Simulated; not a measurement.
# Cr3Ir: one candidate structure, part 2 of 2

Where does Cr3Ir go from the start given, Cu3Pd type (P4/mmm, No. 123)?

DFT PBE, scalar-relativistic, plane waves, PAW.

### Step 3. The relaxation

Input file input.yaml:

```yaml
crystal:
  lattice:
    - [3.6912404504, 0.0, 0.0]
    - [0.0, 3.6912404504, 0.0]
    - [0.0, 0.0, 3.6532996505]
  atoms:
    - { symbol: Cr, position: [0.0, 0.5, 0.5] }
    - { symbol: Cr, position: [0.5, 0.0, 0.5] }
    - { symbol: Cr, position: [0.5, 0.5, 0.0] }
    - { symbol: Ir, position: [0.0, 0.0, 0.0] }
basis:
  ecutwfc: 420
kpoints:
  mp_grid: { grid: [12, 12, 12] }
hamiltonian:
  xc: pbe
scf:
  occupations: { method: gaussian, width: 0.1 }
output:
  forces: true
  stress: true
  eigenvalues: true
relax:
  adjacent_minimum: "off"
  f_tol: 0.01
  max_steps: 80
  cell: { stress_tol: 0.05 }
```

Launch:

```console
$ dft run input.yaml --threads 1 --pin off --max-ram 2560MiB --backend cpu --events-out ev --progress --plain --runs-dir out
```

Standard output:

```text
Warning: RAYON_NUM_THREADS=1 ignored (pool sized by the plan → 1); use --threads N
Engine: dft, aarch64-unknown-linux-gnu
Pseudopotentials: kind: paw
Pseudopotential: Cr, paw, valence charge 14, recommended cutoff 420 eV (normal), Cr.paw
Pseudopotential: Ir, paw, valence charge 17, recommended cutoff 420 eV (normal), Ir.paw
Functional definition: PBE
  parameter kappa = 0.804
  parameter beta = 0.06672455060314922
  exchange = pbe_x(kappa = kappa, mu = beta*pi^2/3)
  correlation = pbe_c(beta = beta)
Crystal: 4 atoms, lattice volume = 49.777 Å³
Basis set: ecut = 420 eV, 965 PW (Γ), exchange–correlation on 50×50×50 points (8 copies of the dense FFT grid, shifted against one another)
Bands: 36, of which v1, the nominal top of the filled ones, is band 30 counted from 1 (29 counted from 0)
Symmetry: 16 space group operations
Space group: P4/mmm (ITA 123), of the structure as read, at distance tolerance 3.7e-5 Å
k-points: 196 of 1728
Non-local potential: Cr, projectors of the file, l = 0: 3, l = 1: 2, l = 2: 3, l = 3: 1
Non-local potential: Ir, projectors of the file, l = 0: 3, l = 1: 2, l = 2: 2, l = 3: 1
PAW form: soft (Blöchl's): semilocal exchange-correlation on the pseudo side does not see the compensation charge
PAW one-centre angular grid: Cr, 590 points (default); XC on 64 Gauss nodes
PAW one-centre angular grid: Ir, 590 points (default); XC on 64 Gauss nodes
Initial density: superposition of atomic densities (neutral atoms: chi_scale 0, normalization atom), corrected by the library's trained network
Initial wavefunctions: pseudopotential atomic-orbital guess
Functional: x = pbe(κ = 0.804, μ = 0.2195149727645171), c = pbe(β = 0.06672455060314922)
SCF iter   1: F=—  HF=-22068.393613 eV  |F-HF|=—  |Δ(HF+E_count)|=         —  Δρ=7.47e-3  dr2=2.34e-2  ethr=1.77e-3  ⟨swp⟩=3.4  Hψ=20569  notcnv=0
preconditioner: auto → Kerker (q_TF=auto, 2.807 Å⁻¹)  [metal: Δε(μ)=0.008 eV  Ē_g=3.927 eV  σ=0.100 eV  W_gap=0.05  n_scr=18 (ndim 8)  ℏωp=27.3 eV  f_vac=0.000  D(μ)=5.33/eV (n_scr^D=80)]
SCF iter   2: F=—  HF=-22068.391946 eV  |F-HF|=—  |Δ(HF+E_count)|=   1.67e-3  Δρ=3.39e-3  dr2=3.79e-3  ethr=3.97e-5  ⟨swp⟩=1.7  Hψ=9061  notcnv=0
SCF iter   3: F=—  HF=-22068.391598 eV  |F-HF|=—  |Δ(HF+E_count)|=   3.48e-4  Δρ=8.88e-4  dr2=3.13e-4  ethr=6.43e-6  ⟨swp⟩=2.0  Hψ=8434  notcnv=0
SCF iter   4: F=—  HF=-22068.391548 eV  |F-HF|=—  |Δ(HF+E_count)|=   5.05e-5  Δρ=2.86e-4  dr2=5.83e-5  ethr=5.31e-7  ⟨swp⟩=2.0  Hψ=8839  notcnv=0
SCF iter   5: F=—  HF=-22068.391430 eV  |F-HF|=—  |Δ(HF+E_count)|=   1.18e-4  Δρ=6.81e-5  dr2=2.83e-6  ethr=9.88e-8  ⟨swp⟩=2.1  Hψ=8465  notcnv=0
SCF iter   6: F=—  HF=-22068.391429 eV  |F-HF|=—  |Δ(HF+E_count)|=   8.81e-7  Δρ=1.92e-5  dr2=1.28e-7  ethr=4.80e-9  ⟨swp⟩=2.0  Hψ=9174  notcnv=0
SCF iter   7: F=-22068.391429 eV  HF=-22068.391429 eV  |F-HF|=3.25e-9  |Δ(HF+E_count)|=   6.72e-9  Δρ=5.68e-6  dr2=9.13e-9  ethr=1.69e-10  ⟨swp⟩=5.8  Hψ=22538  notcnv=0
SCF 1 converged in 7 iterations: F = -22068.391429 eV  dr2 = 9.13e-9
relax step   1: F+E_penalty+E_count = -22068.39142898 eV  Δ(F+E_penalty+E_count) = +0.000e0 eV  max|allowed force component| = 2.800e-29 eV/Å  Δτ_max = 0.0000 Å  P = +1.657 GPa  Ω = 49.777 Å³  (7 SCF iters, dr2 threshold 1.00e-7 eV, accepted)
Crystal: 4 atoms, lattice volume = 50.141 Å³
Basis set: ecut = 420 eV, 997 PW (Γ), exchange–correlation on 50×50×50 points (8 copies of the dense FFT grid, shifted against one another)
Initial density: handed on by an earlier stage of this run
Initial wavefunctions: those handed on with the density
iter 1 solved again at ethr=4.48e-6 eV; its pass at ethr=3.10e-3 eV (dr2=2.64e-3 eV) is discarded
SCF iter   1: F=—  HF=-22068.394125 eV  |F-HF|=—  |Δ(HF+E_count)|=         —  Δρ=1.98e-3  dr2=2.62e-3  ethr=4.48e-6  ⟨swp⟩=2.0  Hψ=29188  notcnv=0
preconditioner: auto → Kerker (q_TF=auto, 2.803 Å⁻¹)  [metal: Δε(μ)=0.005 eV  Ē_g=3.907 eV  σ=0.100 eV  W_gap=0.03  n_scr=18 (ndim 8)  ℏωp=27.2 eV  f_vac=0.000  D(μ)=5.45/eV (n_scr^D=80)]
SCF iter   2: F=—  HF=-22068.393998 eV  |F-HF|=—  |Δ(HF+E_count)|=   1.27e-4  Δρ=7.86e-4  dr2=4.25e-4  ethr=4.44e-6  ⟨swp⟩=1.0  Hψ=7058  notcnv=0
SCF iter   3: F=—  HF=-22068.393979 eV  |F-HF|=—  |Δ(HF+E_count)|=   1.97e-5  Δρ=1.93e-4  dr2=2.55e-5  ethr=7.20e-7  ⟨swp⟩=1.1  Hψ=7096  notcnv=0
SCF iter   4: F=—  HF=-22068.393876 eV  |F-HF|=—  |Δ(HF+E_count)|=   1.03e-4  Δρ=6.56e-5  dr2=2.14e-6  ethr=4.33e-8  ⟨swp⟩=2.0  Hψ=8908  notcnv=0
iter 5 did not close the SCF: its close was put off for the readings that it lacked (scf_convergence_deferred on its scf_iter line)
SCF iter   5: F=-22068.393875 eV  HF=-22068.393875 eV  |F-HF|=2.14e-7  |Δ(HF+E_count)|=   3.64e-7  Δρ=2.37e-5  dr2=2.80e-7  ethr=3.63e-9  ⟨swp⟩=2.0  Hψ=9519  notcnv=0
SCF iter   6: F=-22068.393875 eV  HF=-22068.393875 eV  |F-HF|=4.80e-8  |Δ(HF+E_count)|=   2.23e-8  Δρ=9.08e-6  dr2=5.63e-8  ethr=4.75e-10  ⟨swp⟩=2.9  Hψ=23543  notcnv=0
SCF 2 converged in 6 iterations: F = -22068.393875 eV  dr2 = 5.63e-8
relax step   2: F+E_penalty+E_count = -22068.39387523 eV  Δ(F+E_penalty+E_count) = -2.446e-3 eV  max|allowed force component| = 5.798e-29 eV/Å  Δτ_max = 0.0000 Å  P = -0.364 GPa  Ω = 50.141 Å³  energy of the carried Pulay correction = -1.897e-4 eV  (6 SCF iters, dr2 threshold 4.00e-7 eV, accepted)
Crystal: 4 atoms, lattice volume = 50.097 Å³
Basis set: ecut = 420 eV, 949 PW (Γ), exchange–correlation on 50×50×50 points (8 copies of the dense FFT grid, shifted against one another)
iter 1 solved again at ethr=1.03e-6 eV; its pass at ethr=3.10e-3 eV (dr2=6.09e-4 eV) is discarded
SCF iter   1: F=—  HF=-22068.394351 eV  |F-HF|=—  |Δ(HF+E_count)|=         —  Δρ=9.18e-4  dr2=5.86e-4  ethr=1.03e-6  ⟨swp⟩=2.5  Hψ=27084  notcnv=0
preconditioner: auto → Kerker (q_TF=auto, 2.804 Å⁻¹)  [metal: Δε(μ)=0.017 eV  Ē_g=3.914 eV  σ=0.100 eV  W_gap=0.09  n_scr=18 (ndim 8)  ℏωp=27.3 eV  f_vac=0.000  D(μ)=5.43/eV (n_scr^D=80)]
SCF iter   2: F=—  HF=-22068.394335 eV  |F-HF|=—  |Δ(HF+E_count)|=   1.55e-5  Δρ=3.46e-4  dr2=8.75e-5  ethr=9.94e-7  ⟨swp⟩=1.0  Hψ=7059  notcnv=0
SCF iter   3: F=—  HF=-22068.394226 eV  |F-HF|=—  |Δ(HF+E_count)|=   1.09e-4  Δρ=8.93e-5  dr2=6.38e-6  ethr=1.48e-7  ⟨swp⟩=1.0  Hψ=7079  notcnv=0
iter 4 did not close the SCF: its close was put off for the readings that it lacked (scf_convergence_deferred on its scf_iter line)
SCF iter   4: F=-22068.394225 eV  HF=-22068.394225 eV  |F-HF|=2.32e-7  |Δ(HF+E_count)|=   3.55e-7  Δρ=2.69e-5  dr2=3.00e-7  ethr=1.08e-8  ⟨swp⟩=1.7  Hψ=7385  notcnv=0
iter 5 did not close the SCF: its close was put off for the readings that it lacked (scf_convergence_deferred on its scf_iter line)
SCF iter   5: F=-22068.394225 eV  HF=-22068.394225 eV  |F-HF|=6.45e-8  |Δ(HF+E_count)|=   5.84e-8  Δρ=1.26e-5  dr2=6.58e-8  ethr=5.08e-10  ⟨swp⟩=2.0  Hψ=11330  notcnv=0
SCF iter   6: F=-22068.394225 eV  HF=-22068.394225 eV  |F-HF|=5.26e-9  |Δ(HF+E_count)|=   1.42e-8  Δρ=3.59e-6  dr2=7.26e-9  ethr=1.12e-10  ⟨swp⟩=2.9  Hψ=19026  notcnv=0
SCF 3 converged in 6 iterations: F = -22068.394225 eV  dr2 = 7.26e-9
relax step   3: F+E_penalty+E_count = -22068.39422523 eV  Δ(F+E_penalty+E_count) = -3.500e-4 eV  max|allowed force component| = 7.179e-29 eV/Å  Δτ_max = 0.0000 Å  P = -0.127 GPa  Ω = 50.097 Å³  energy of the carried Pulay correction = -1.670e-4 eV  (6 SCF iters, dr2 threshold 4.00e-7 eV, accepted)
Crystal: 4 atoms, lattice volume = 50.074 Å³
iter 1 solved again at ethr=3.78e-7 eV; its pass at ethr=3.10e-3 eV (dr2=2.23e-4 eV) is discarded
SCF iter   1: F=—  HF=-22068.394406 eV  |F-HF|=—  |Δ(HF+E_count)|=         —  Δρ=5.54e-4  dr2=2.14e-4  ethr=3.78e-7  ⟨swp⟩=2.6  Hψ=27111  notcnv=0
preconditioner: auto → Kerker (q_TF=auto, 2.804 Å⁻¹)  [metal: Δε(μ)=0.018 eV  Ē_g=3.916 eV  σ=0.100 eV  W_gap=0.10  n_scr=18 (ndim 8)  ℏωp=27.3 eV  f_vac=0.000  D(μ)=5.43/eV (n_scr^D=80)]
SCF iter   2: F=—  HF=-22068.394406 eV  |F-HF|=—  |Δ(HF+E_count)|=   3.67e-8  Δρ=2.09e-4  dr2=3.21e-5  ethr=3.63e-7  ⟨swp⟩=1.0  Hψ=7059  notcnv=0
SCF iter   3: F=—  HF=-22068.394292 eV  |F-HF|=—  |Δ(HF+E_count)|=   1.13e-4  Δρ=5.36e-5  dr2=2.33e-6  ethr=5.45e-8  ⟨swp⟩=1.0  Hψ=7079  notcnv=0
iter 4 did not close the SCF: its close was put off for the readings that it lacked (scf_convergence_deferred on its scf_iter line)
SCF iter   4: F=-22068.394292 eV  HF=-22068.394292 eV  |F-HF|=8.25e-8  |Δ(HF+E_count)|=   1.30e-7  Δρ=1.61e-5  dr2=1.07e-7  ethr=3.94e-9  ⟨swp⟩=1.7  Hψ=7343  notcnv=0
iter 5 did not close the SCF: its close was put off for the readings that it lacked (scf_convergence_deferred on its scf_iter line)
SCF iter   5: F=-22068.394292 eV  HF=-22068.394292 eV  |F-HF|=2.45e-8  |Δ(HF+E_count)|=   2.01e-8  Δρ=7.68e-6  dr2=2.41e-8  ethr=1.82e-10  ⟨swp⟩=2.0  Hψ=11413  notcnv=0
SCF iter   6: F=-22068.394292 eV  HF=-22068.394292 eV  |F-HF|=1.88e-9  |Δ(HF+E_count)|=   5.54e-9  Δρ=2.16e-6  dr2=2.60e-9  ethr=4.09e-11  ⟨swp⟩=2.6  Hψ=21287  notcnv=0
SCF 4 converged in 6 iterations: F = -22068.394292 eV  dr2 = 2.60e-9
relax step   4: F+E_penalty+E_count = -22068.39429210 eV  Δ(F+E_penalty+E_count) = -6.687e-5 eV  max|allowed force component| = 3.501e-29 eV/Å  Δτ_max = 0.0000 Å  P = +0.000 GPa  Ω = 50.074 Å³  energy of the carried Pulay correction = -1.549e-4 eV  (6 SCF iters, dr2 threshold 1.08e-7 eV, accepted)
Initial wavefunctions: pseudopotential atomic-orbital guess (no wavefunctions were taken with the density)
iter 1 solved again at ethr=2.04e-8 eV; its pass at ethr=3.10e-3 eV (dr2=1.20e-5 eV) is discarded
SCF iter   1: F=—  HF=-22068.394554 eV  |F-HF|=—  |Δ(HF+E_count)|=         —  Δρ=3.55e-5  dr2=3.90e-8  ethr=2.04e-8  ⟨swp⟩=3.1  Hψ=39276  notcnv=0
SCF iter   2: F=—  HF=-22068.394457 eV  |F-HF|=—  |Δ(HF+E_count)|=   9.70e-5  Δρ=1.84e-5  dr2=1.38e-8  ethr=6.62e-11  ⟨swp⟩=2.0  Hψ=12841  notcnv=0
SCF iter   3: F=—  HF=-22068.394457 eV  |F-HF|=—  |Δ(HF+E_count)|=   2.07e-7  Δρ=1.39e-6  dr2=4.14e-10  ethr=2.34e-11  ⟨swp⟩=2.1  Hψ=12350  notcnv=0
iter 4 did not close the SCF: its close was put off for the readings that it lacked (scf_convergence_deferred on its scf_iter line)
SCF iter   4: F=-22068.394457 eV  HF=-22068.394457 eV  |F-HF|=3.64e-12  |Δ(HF+E_count)|=  2.00e-10  Δρ=3.78e-7  dr2=3.70e-11  ethr=1.00e-12  ⟨swp⟩=2.2  Hψ=11030  notcnv=0
iter 5 did not close the SCF: its close was put off for the readings that it lacked (scf_convergence_deferred on its scf_iter line)
SCF iter   5: F=-22068.394457 eV  HF=-22068.394457 eV  |F-HF|=7.28e-12  |Δ(HF+E_count)|=  7.28e-12  Δρ=1.80e-7  dr2=1.49e-11  ethr=1.00e-12  ⟨swp⟩=1.0  Hψ=7056  notcnv=0
iter 6 did not close the SCF: its close was put off for the readings that it lacked (scf_convergence_deferred on its scf_iter line)
SCF iter   6: F=-22068.394457 eV  HF=-22068.394457 eV  |F-HF|=0.00e0  |Δ(HF+E_count)|=  7.28e-12  Δρ=4.48e-8  dr2=1.08e-12  ethr=1.00e-12  ⟨swp⟩=1.0  Hψ=7056  notcnv=0
iter 7 did not close the SCF: its close was put off for the readings that it lacked (scf_convergence_deferred on its scf_iter line)
SCF iter   7: F=-22068.394457 eV  HF=-22068.394457 eV  |F-HF|=3.64e-12  |Δ(HF+E_count)|=  3.64e-12  Δρ=1.58e-8  dr2=1.74e-13  ethr=1.00e-12  ⟨swp⟩=1.0  Hψ=7056  notcnv=0
SCF iter   8: F=-22068.394457 eV  HF=-22068.394457 eV  |F-HF|=3.64e-12  |Δ(HF+E_count)|=  3.64e-12  Δρ=4.52e-9  dr2=9.94e-15  ethr=1.00e-12  ⟨swp⟩=1.0  Hψ=14896  notcnv=0
SCF 5 converged in 8 iterations: F = -22068.394457 eV  dr2 = 9.94e-15
relax step   5: F+E_penalty+E_count = -22068.39445678 eV  Δ(F+E_penalty+E_count) = -1.647e-4 eV  max|allowed force component| = 4.260e-29 eV/Å  Δτ_max = 0.0000 Å  P = +0.003 GPa  Ω = 50.074 Å³  stress off target by 1.29e-2 GPa  SCF on the basis re-selected at this cell (its energy is not comparable with the rows above)  (8 SCF iters)
basis re-selected at this cell: Δ(F+E_penalty+E_count) = -1.647e-4 eV, ΔP = +0.002 GPa vs the last step (what re-selecting the basis moved, of the pressure what is left beyond the Pulay correction that the steps carried, after the strain that the cell walked since its last selection, with what the two solves' SCF thresholds leave and, on support functions, any second-order correction that the steps lacked; it is no measure of the basis error at this ecutwfc). This SCF's stress stands 1.29e-2 GPa from its target on what of the cell is left free (relax.cell.stress_tol is 5.00e-2 GPa) and its largest allowed force component is 4.26e-29 eV/Å (relax.f_tol is 1.00e-2 eV/Å): within both
SCF converged after 8 iterations
Free energy (F): -22068.394457 eV
Harris-Foulkes:  -22068.394457 eV  (|F-HF|=3.64e-12)
Internal energy: -22068.367322 eV  (E = F + TS)
E sigma→0 (E₀):  -22068.380889 eV
Entropy (-TS):   -0.027135 eV (-6.784 meV/atom)
Fermi energy:    20.446442 eV
--- Per-component energies (eV) ---
  E_band       = -548.017649
  E_kinetic    = 1650.574336
  E_local      = -4694.014776  (includes V_loc(G=0)·N_el)
  E_nonlocal   = 308.069217
  E_hartree    = 1985.804502
  E_xc         = -688.032415
  E_vxc        = -836.045465  (∫ρ·V_xc dr)
  E_paw        = -12807.118831  (= ΣΔE_a)
  E_vpaw       = -948.211205  (= ΣTr[D̂ρ^β])
  E_aug_tail   = 0.001236  (compensation charges beyond the density's cutoff)
  E_ewald      = -7823.650591
  E_smearing   = -0.027135  (= −TS)
  E_closure    = -0.000000  (closes the sum)
  Σ components = -22068.394457   (vs F -22068.394457, Δ=0.00e0)
--- Forces (eV/Å), atoms counted from 1 ---
  atom   1  Cr     0.00000000     0.00000000     0.00000000
  atom   2  Cr    -0.00000000     0.00000000     0.00000000
  atom   3  Cr     0.00000000     0.00000000     0.00000000
  atom   4  Ir    -0.00000000     0.00000000     0.00000000
  max |Σ_I F_I| component: 3.16e-29 eV/Å
--- Stress (GPa, compression-positive) ---
       -0.002517       0.000000       0.000000
        0.000000      -0.002517       0.000000
        0.000000       0.000000       0.012876
  P = ⅓ Tr σ = 0.0026 GPa (0.026 kbar)
--- Band table (eV; the first three rows and the last of 196) ---
  k-point 0: bands = ["-71.8822", "-51.1611", "-51.0203", "-51.0202", "-28.7731", "-28.7731", "-28.7731", "-22.6598", "-22.6598", "-22.6598", "-22.4164", "-22.4163", "-22.4163", "-22.1729", "-22.1729", "-22.1728", "11.8099", "14.6443", "14.6445", "15.7540", "15.7541", "15.7541", "16.2700", "19.4084", "19.4084", "19.4093", "21.2616", "21.2628", "22.5620", "22.6379", "22.6379", "22.9551", "22.9558", "22.9558", "23.0349", "23.0356"]
  k-point 1: bands = ["-71.8822", "-51.1590", "-51.0223", "-51.0203", "-28.7730", "-28.7727", "-28.7727", "-22.6558", "-22.6558", "-22.6538", "-22.4178", "-22.4178", "-22.4171", "-22.1818", "-22.1764", "-22.1764", "11.9061", "14.6977", "14.7108", "15.7881", "15.8047", "15.8047", "16.3177", "19.3509", "19.4435", "19.4435", "21.1930", "21.2815", "22.2384", "22.2384", "22.4974", "22.5496", "22.5968", "22.8913", "22.8913", "22.9552"]
  k-point 2: bands = ["-71.8821", "-51.1529", "-51.0285", "-51.0202", "-28.7728", "-28.7716", "-28.7716", "-22.6442", "-22.6442", "-22.6359", "-22.4223", "-22.4223", "-22.4191", "-22.2076", "-22.1861", "-22.1861", "12.1875", "14.8489", "14.8983", "15.8869", "15.9540", "15.9540", "16.4555", "19.1865", "19.5426", "19.5426", "20.9826", "21.3206", "21.3206", "21.3394", "22.2777", "22.2787", "22.4137", "22.5179", "22.6213", "22.6213"]
  k-point 195: bands = ["-71.8815", "-51.0663", "-51.0663", "-51.0662", "-28.7895", "-28.7895", "-28.7895", "-22.7749", "-22.6479", "-22.6479", "-22.6479", "-22.2549", "-22.2548", "-22.2548", "-22.1507", "-22.1505", "15.0414", "15.0414", "15.0414", "15.3653", "17.8959", "17.8971", "19.2758", "19.2758", "19.2769", "19.7044", "19.7051", "19.7051", "20.8109", "20.8110", "20.8110", "20.9282", "22.5790", "22.5794", "22.6334", "22.6334"]
--- Relaxed structure (4 steps of the walk, 4 accepted, 1 SCFs on fresh bases) ---
  F+E_penalty+E_count = -22068.39445678 eV   max|allowed force component| = 4.260e-29 eV/Å   (the final SCF, on the basis selected at the relaxed cell)
  cell:  # Å, volume = 50.0735 Å³
    - [3.6859762028338294, 0.0, 0.0]
    - [0.0, 3.6859762028338294, 0.0]
    - [0.0, 0.0, 3.685558649414025]
  atoms:
    - { symbol: Cr, position: [1.146438363965604e-36, 0.5, 0.5] }
    - { symbol: Cr, position: [0.5, -4.458371415421794e-38, 0.5] }
    - { symbol: Cr, position: [0.5, 0.5, 0.0] }
    - { symbol: Ir, position: [-7.897686507318607e-37, -2.993477950354633e-37, 0.0] }
```

Wall time 98 s (1 thread of Arm Neoverse V1, shared host); peak memory 0.53 GiB.

The steps of the relaxation:

```csv
step,E - E(step 1) (eV/cell),largest force component (eV/Å),pressure (GPa),volume (Å³)
1,0.0000,0.0000,1.66,49.78
2,-0.0024,0.0000,-0.36,50.14
3,-0.0028,0.0000,-0.13,50.10
4,-0.0029,0.0000,0.00,50.07
5,-0.0030,0.0000,0.00,50.07
```

Step 1 is the start. Step 5 repeats the geometry before it on a plane-wave basis chosen anew for that cell, so its energy need not be comparable with the rows above.

|  | before | after | change |
| --- | --- | --- | --- |
| a (Å) | 3.691 | 3.686 | -0.1 % |
| b (Å) | 3.691 | 3.686 | -0.1 % |
| c (Å) | 3.653 | 3.686 | +0.9 % |
| volume (Å³/atom) | 12.44 | 12.52 | +0.6 % |
| shortest distance (Å) | 2.597 | 2.606 | +0.4 % |
| space group (0.01 Å) | P4/mmm | Pm-3m | changed |

### Step 4. Results

This closing draws on all 2 parts. Changes of volume or cell count from the first structure of part 1.

Formation energies count from the elements, computed with the same settings in runs not shown here.

```
                          quantity                                                                      value
                              cell  a = 3.686 Å, b = 3.686 Å, c = 3.686 Å, α = 90.00°, β = 90.00°, γ = 90.00°
                       space group                                                            Pm-3m (No. 221)
                            volume                                                              12.52 Å³/atom
                   gap on the mesh                                                               none (metal)
formation energy from the elements                                                             +0.045 eV/atom
```

In words: The structure ended in another space group than at the start: P4/mmm to Pm-3m. The formation energy of +0.04 eV/atom is positive, so the elements lie lower than this structure; another structure of the compound can lie lower. The runs treat Ir without spin-orbit coupling. A spin-polarised run here lost its starting moments, which speaks against magnetism, though one start doesn't rule it out.
